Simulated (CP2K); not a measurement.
**GFN0-xTB run of CH2BClO2 (SMILES OB1OC1Cl)**

Aim: energy and forces of CH2BClO2. 

The results are computed with CP2K 2026.2.

2 further runs of the same task are left out: 2 set aside as unsound or not needed.

## (1) Starting point

The species is CH2BClO2 (7 atoms), meant as a singlet with charge 0. SMILES: `OB1OC1Cl`. The shape is that of a PBE0-D4/def2-TZVP optimisation. This is one conformer, not always the lowest.

Bond lengths: O1–B2 1.333 Å, B2–O3 1.346 Å, B2–C4 1.501 Å, O3–C4 1.482 Å, C4–Cl5 1.751 Å, O1–H6 0.963 Å, C4–H7 1.084 Å. Some angles: O1–B2–O3 141.1°, O1–B2–C4 156.4°, O3–B2–C4 62.5°, B2–O3–C4 63.9°, B2–C4–O3 53.6°, B2–C4–Cl5 122.2°, O3–C4–Cl5 114.6°, B2–O1–H6 114.1°, B2–C4–H7 126.8°, O3–C4–H7 112.7°.

## (2) Energy and gradient at GFN0-xTB

run.inp reads:

```
&FORCE_EVAL
  METHOD QUICKSTEP
  &DFT
    &QS
      METHOD XTB
      EPS_DEFAULT 1.0E-10
      &XTB
        GFN_TYPE 0
        CHECK_ATOMIC_CHARGES F
      &END
    &END
    &POISSON
      PERIODIC NONE
      POISSON_SOLVER ANALYTIC
    &END
    &SCF
      SCF_GUESS CORE
      EPS_SCF 1.0E-07
      MAX_SCF 71
      ADDED_MOS 2
      LEVEL_SHIFT 0.3
      MAX_DIIS 12
      &DIAGONALIZATION
        ALGORITHM STANDARD
      &END
      &MIXING
        METHOD DIRECT_P_MIXING
        ALPHA 0.4
      &END
      &SMEAR ON
        METHOD FERMI_DIRAC
        ELECTRONIC_TEMPERATURE [K] 300
      &END
    &END
    &PRINT
      &MOMENTS
        PERIODIC F
        REFERENCE COM
        MAX_MOMENT 1
      &END
      &MO ON
        ENERGIES T
        OCCUPATION_NUMBERS T
        NDIGITS 6
        &EACH
          QS_SCF 0
        &END
        ADD_LAST NUMERIC
      &END
      &HIRSHFELD OFF
      &END
    &END
  &END
  &SUBSYS
    &CELL
      ABC 19.7 18.3 19.3
      PERIODIC NONE
    &END
    &COORD
      O     -1.069500     0.083800     1.473600
      B     -0.291500    -0.110200     0.408800
      O     -0.164100    -0.913600    -0.663800
      C      0.832700     0.177100    -0.543800
      Cl     0.715300     1.412400    -1.778600
      H     -1.811400    -0.526600     1.535200
      H      1.849700    -0.190900    -0.477200
    &END
    &TOPOLOGY
      &CENTER_COORDINATES
      &END
    &END
  &END
  &PRINT
    &FORCES ON
    &END
  &END
&END

&GLOBAL
  PROJECT run
  RUN_TYPE ENERGY_FORCE
  PRINT_LEVEL MEDIUM
&END
```

On the command line:

```bash
$ OMP_NUM_THREADS=1 cp2k.psmp -i run.inp > run.out 2>&1
```

The program printed:

```text
CP2K| version string:                                       CP2K version 2026.2
 CP2K| Input file name                                                   run.inp

 GLOBAL| Basis set file name                                           BASIS_SET
 GLOBAL| Potential file name                                           POTENTIAL
 GLOBAL| Coordinate file name                                      __STD_INPUT__
 GLOBAL| Method name                                                        CP2K
 GLOBAL| Project name                                                        run
 GLOBAL| Run type                                                   ENERGY_FORCE
 GLOBAL| FFT library                                                       FFTW3
 GLOBAL| Diagonalization library                                       ScaLAPACK
 GLOBAL| Global print level                                               MEDIUM
 GLOBAL| Total number of message passing processes                             1
 GLOBAL| Number of threads for this process                                    1
 GLOBAL| CPU model name                                                  UNKNOWN

 CELL| Volume [angstrom^3]:                                          6957.843000
 CELL| Vector a [angstrom]:      19.700     0.000     0.000   |a| =    19.700000
 CELL| Vector b [angstrom]:       0.000    18.300     0.000   |b| =    18.300000
 CELL| Vector c [angstrom]:       0.000     0.000    19.300   |c| =    19.300000
 CELL| Angle (b,c), alpha [degree]:                                    90.000000
 CELL| Angle (a,c), beta  [degree]:                                    90.000000
 CELL| Angle (a,b), gamma [degree]:                                    90.000000
 CELL| Numerically orthorhombic:                                             YES
 CELL| Periodicity                                                          NONE

 GENERATE|  Preliminary Number of Bonds generated:                             0
 GENERATE|  Achieved consistency in connectivity generation.

 xTB| Parameter file                                             xTB0_parameters
 xTB| Basis expansion STO-NG                                                   6
 xTB| Basis expansion STO-NG for Hydrogen                                      4
 xTB| Repulsive pair potential accuracy                               0.1000E-09
 xTB| Repulsive enhancement factor                                     -0.090000
 xTB| Halogen interaction potential                                            T
 xTB| Halogen interaction potential cutoff radius                         20.000
 xTB| Nonbonded interactions                                                   F
 xTB| vdW potential type:                                                  DFTD4
 xTB| D4 Dispersion: Parameter                                         dftd3.dat
 xTB| Huckel constants ks kp kd                        2.000     2.487     2.270
 xTB| Huckel constants ksp k2sh                                  2.243     1.124
 xTB| Mataga-Nishimoto exponent                                            2.000
 xTB| Repulsion potential exponent                                         1.500
 xTB| Coordination number scaling kcn(s) kcn(p) kc     0.006    -0.003    -0.005
 xTB| Electronegativity scaling                                            0.000
 xTB| Halogen potential scaling kxr kx2                          1.300     0.440
 xTB| SCC mixer:                                                       NONE
 xTB| tblite accuracy:                                                 1.000E+00
 xTB| tblite SCC mixer damping:                                            0.400
 xTB| tblite SCC mixer iterations:                                           250
 xTB| tblite SCC mixer memory:                                               250
 xTB| tblite SCC mixer solver:                                         GVD
 xTB| tblite SCC mixer omega0:                                         1.000E-02
 xTB| tblite SCC mixer min weight:                                     1.000E+00
 xTB| tblite SCC mixer max weight:                                     1.000E+05
 xTB| tblite SCC mixer weight factor:                                  1.000E-02

 vdW POTENTIAL|                                                   Pair Potential
 vdW POTENTIAL|          DFT-D4(Version 4.0)
 vdW POTENTIAL|          see
 vdW POTENTIAL|          E. Caldeweyher et al, PCCP 22: 8499 (2020)
 vdW POTENTIAL|          E. Caldeweyher et al, JCP 150: 154122 (2019)
 vdW POTENTIAL|          E. Caldeweyher et al, JCP 147: 034112 (2017)

 ATOMIC KIND INFORMATION

  1. Atomic kind: O                                     Number of atoms:       2

     Orbital Basis Set                                             Oxygen_STO-6G

       Number of orbital shell sets:                                           2
       Number of orbital shells:                                               2
       Number of primitive Cartesian functions:                               12
       Number of Cartesian basis functions:                                    4
       Number of spherical basis functions:                                    4
       Norm type:                                                              2

     AE Potential information for                                         Oxygen
       Gaussian exponent of the core charge distribution:               3.753049
       Electronic configuration (s p d ...):                       2   4   0   0

  2. Atomic kind: B                                     Number of atoms:       1

     Orbital Basis Set                                              Boron_STO-6G

       Number of orbital shell sets:                                           2
       Number of orbital shells:                                               2
       Number of primitive Cartesian functions:                               12
       Number of Cartesian basis functions:                                    4
       Number of spherical basis functions:                                    4
       Norm type:                                                              2

     AE Potential information for                                          Boron
       Gaussian exponent of the core charge distribution:               2.974420
       Electronic configuration (s p d ...):                       2   1   0   0

  3. Atomic kind: C                                     Number of atoms:       1

     Orbital Basis Set                                             Carbon_STO-6G

       Number of orbital shell sets:                                           2
       Number of orbital shells:                                               2
       Number of primitive Cartesian functions:                               12
       Number of Cartesian basis functions:                                    4
       Number of spherical basis functions:                                    4
       Norm type:                                                              2

     AE Potential information for                                         Carbon
       Gaussian exponent of the core charge distribution:               3.373250
       Electronic configuration (s p d ...):                       2   2   0   0

  4. Atomic kind: Cl                                    Number of atoms:       1

     Orbital Basis Set                                           Chlorine_STO-6G

       Number of orbital shell sets:                                           3
       Number of orbital shells:                                               3
       Number of primitive Cartesian functions:                               18
       Number of Cartesian basis functions:                                   10
       Number of spherical basis functions:                                    9
       Norm type:                                                              2

     AE Potential information for                                       Chlorine
       Gaussian exponent of the core charge distribution:               2.040608
       Electronic configuration (s p d ...):                       2   5   0   0

  5. Atomic kind: H                                     Number of atoms:       2

     Orbital Basis Set                                           Hydrogen_STO-4G

       Number of orbital shell sets:                                           2
       Number of orbital shells:                                               2
       Number of primitive Cartesian functions:                               16
       Number of Cartesian basis functions:                                    2
       Number of spherical basis functions:                                    2
       Norm type:                                                              2

     AE Potential information for                                       Hydrogen
       Gaussian exponent of the core charge distribution:              12.500000
       Electronic configuration (s p d ...):                       1   0   0   0

 MOLECULE KIND INFORMATION

 All atoms are their own molecule, skipping detailed information

 TOTAL NUMBERS AND MAXIMUM NUMBERS

  Total number of            - Atomic kinds:                                   5
                             - Atoms:                                          7
                             - Shell sets:                                    15
                             - Shells:                                        15
                             - Primitive Cartesian functions:                 98
                             - Cartesian basis functions:                     30
                             - Spherical basis functions:                     29

  Maximum angular momentum of the orbital basis functions:                     2

 MODULE QUICKSTEP: ATOMIC COORDINATES IN ANGSTROM

   Atom Kind Element         X             Y             Z       Z(eff)     Mass
      1    1 O     8      8.761350      8.984400     11.245300   6.0000  15.9994
      2    2 B     5      9.539350      8.790400     10.180500   3.0000  10.8110
      3    1 O     8      9.666750      7.987000      9.107900   6.0000  15.9994
      4    3 C     6     10.663550      9.077700      9.227900   4.0000  12.0107
      5    4 Cl   17     10.546150     10.313000      7.993100   7.0000  35.4530
      6    5 H     1      8.019450      8.374000     11.306900   1.0000   1.0079
      7    5 H     1     11.680550      8.709700      9.294500   1.0000   1.0079

                        added MOs                                         2    0
                        --------------------------------------------------------
                        Smear method:                                FERMI_DIRAC
                        Electronic temperature [K]:                        300.0
                        Electronic temperature [a.u.]:                  9.50E-04
                        Accuracy threshold:                             1.00E-10
                        --------------------------------------------------------
                        No outer SCF

 PW_GRID| Information for grid number                                          1
 PW_GRID| Cutoff [a.u.]                                                      1.0
 PW_GRID| spherical cutoff:                                                   NO
 PW_GRID|   Bounds   1             -9       8                Points:          18
 PW_GRID|   Bounds   2             -7       7                Points:          15
 PW_GRID|   Bounds   3             -9       8                Points:          18
 PW_GRID| Volume element (a.u.^3)   9.661         Volume (a.u.^3)     46953.8525
 PW_GRID| Grid span                                                    FULLSPACE

 POISSON| Solver                                                        ANALYTIC
 POISSON| Periodicity                                                       NONE

 EEQ| Molecular solver time[s]                                             0.000

 Extrapolation method: initial_guess

 Number of electrons:                                                         28
 Number of occupied orbitals:                                                 14
 Number of molecular orbitals:                                                29

 Number of orbital functions:                                                 29
 Number of independent orbital functions:                                     29

 MO| EIGENVALUES AND OCCUPATION NUMBERS
 MO|
 MO|  Index      Eigenvalue [a.u.]        Eigenvalue [eV]             Occupation
 MO|      1              -0.971130             -26.425781               2.000000
 MO|      2              -0.692854             -18.853518               2.000000
 MO|      3              -0.675208             -18.373341               2.000000
[... 25 lines of this table left out ...]
 MO|     29               0.606006              16.490251               0.000000
 MO| Sum:                                                              28.000000
 MO| E(Fermi):           -0.256411 a.u.         -6.977286 eV
 MO| Band gap:            0.173234 a.u.          4.713926 eV

 Diagonalization                       Time:      0.00            -15.3531557204
  Core Hamiltonian energy:                                    -15.37704815155350
  Repulsive potential energy:                                   0.06541569090970
  SRB Correction energy:                                       -0.03958318359073
  Charge equilibration energy:                                 -0.03996158656068
  Dispersion energy:                                           -0.00156167318858
  Electronic entropic energy:                                  -0.00000000000000
  Fermi energy:                                                -0.25641053704376

  Total energy:                                               -15.35315572039305

 MULLIKEN POPULATION ANALYSIS

  # Atom   Element   Kind        Atomic population                    Net charge
       1     O          1                 6.281109                     -0.281109
       3     O          1                 6.433833                     -0.433833
       2     B          2                 2.237112                      0.762888
       4     C          3                 3.885340                      0.114660
       5     Cl         4                 7.262319                     -0.262319
       6     H          5                 0.861846                      0.138154
       7     H          5                 1.038441                     -0.038441
 # Total charge                          28.000000                     -0.000000

 TB_DIPOLE| Dipole type                                             non-periodic
 TB_DIPOLE| Ref. Point [Bohr]      18.83379424      17.57751754      17.41856909
 TB_DIPOLE| Moment [a.u.]          -0.49900554      -0.23977667       1.55005418
 TB_DIPOLE| Moment [Debye]         -1.26834545      -0.60945145       3.93984437
 TB_DIPOLE| Derivative [a.u.]       0.00000000       0.00000000       0.00000000

 MO| EIGENVALUES AND OCCUPATION NUMBERS
 MO|
 MO|  Index      Eigenvalue [a.u.]        Eigenvalue [eV]             Occupation
 MO|      1              -0.971130             -26.425781               2.000000
 MO|      2              -0.692854             -18.853518               2.000000
 MO|      3              -0.675208             -18.373341               2.000000
[... 25 lines of this table left out ...]
 MO|     29               0.606006              16.490251               0.000000
 MO| Sum:                                                              28.000000
 MO| E(Fermi):           -0.256411 a.u.         -6.977286 eV
 MO| Band gap:            0.173234 a.u.          4.713926 eV

 EEQ| Molecular solver time[s]                                             0.000
 EEQ| Molecular solver time[s]                                             0.000

 ENERGY| Total FORCE_EVAL ( QS ) energy [hartree]            -15.353155720393055

 FORCES| Atomic forces [hartree/bohr]
 FORCES|   Atom     x               y               z               |f|
 FORCES|      1  4.48098818E-03 -3.34956356E-03 -9.38027423E-03   1.09219218E-02
 FORCES|      2 -2.84672122E-02 -2.34336507E-03  3.16993696E-02   4.26699375E-02
 FORCES|      3  1.14415039E-02  1.35489905E-03 -1.21544742E-02   1.67473881E-02
[... 4 lines of this table left out ...]
 FORCES| Sum    -3.55943573E-16 -1.52655666E-16 -3.17888077E-16
 FORCES| Total atomic force                                       5.01051304E-16

 MEMORY| Estimated peak process memory [MiB]                                 141

 -------------------------------------------------------------------------------
 ----                             MULTIGRID INFO                            ----
 -------------------------------------------------------------------------------
 total grid count     :          4970              cutoff [a.u.]            1.00

 -------------------------------------------------------------------------------
 -                                                                             -
 -                                T I M I N G                                  -
 -                                                                             -
 -------------------------------------------------------------------------------
 SUBROUTINE                       CALLS  ASD         SELF TIME        TOTAL TIME
                                MAXIMUM       AVERAGE  MAXIMUM  AVERAGE  MAXIMUM
 CP2K                                 1  1.0    0.004    0.004    0.035    0.035
 qs_init_subsys                       1  2.0    0.004    0.004    0.018    0.018
 qs_forces                            1  2.0    0.000    0.000    0.011    0.011
 qs_energies                          1  3.0    0.000    0.000    0.009    0.009
 parser_read_line                   824  3.0    0.000    0.000    0.008    0.008
 parser_read_line_low                 5  4.0    0.007    0.007    0.007    0.007
 build_gfn0_xtb_matrices              2  4.0    0.002    0.002    0.003    0.003
 qs_env_setup                         1  3.0    0.000    0.000    0.003    0.003
 qs_env_rebuild_pw_env                3  3.7    0.000    0.000    0.003    0.003
 cp_dbcsr_plus_fm_fm_t                3  7.0    0.000    0.000    0.003    0.003
 pw_env_rebuild                       1  5.0    0.000    0.000    0.003    0.003
 init_scf_run                         1  4.0    0.000    0.000    0.002    0.002
 qs_energies_init_hamiltonians        1  4.0    0.000    0.000    0.002    0.002
 dbcsr_multiply_generic               3  8.0    0.000    0.000    0.002    0.002
 scf_c_write_parameters               1  3.0    0.002    0.002    0.002    0.002
 -------------------------------------------------------------------------------

 -------------------------------------------------------------------------------
```

Run time: 0.44 s. Hardware: 1 thread of Arm Neoverse N1, shared host; peak memory 0.14 GiB.

## (3) Outcome

Level: GFN0-xTB.

```
                                 quantity         value
                             total energy  -15.35316 Eh
dipole moment (from atomic charges alone)        4.18 D
                              HOMO energy     -10.80 eV
                              LUMO energy      -6.08 eV
                            HOMO–LUMO gap       4.71 eV
                        dispersion energy  -4.10 kJ/mol
                 largest force on an atom    2.194 eV/Å
```

In words: The dipole comes from point charges on the atoms alone, without atomic dipoles, so it is partial. The largest force is 2.19 eV/Å: the shape isn't a stationary point for this species at this level.
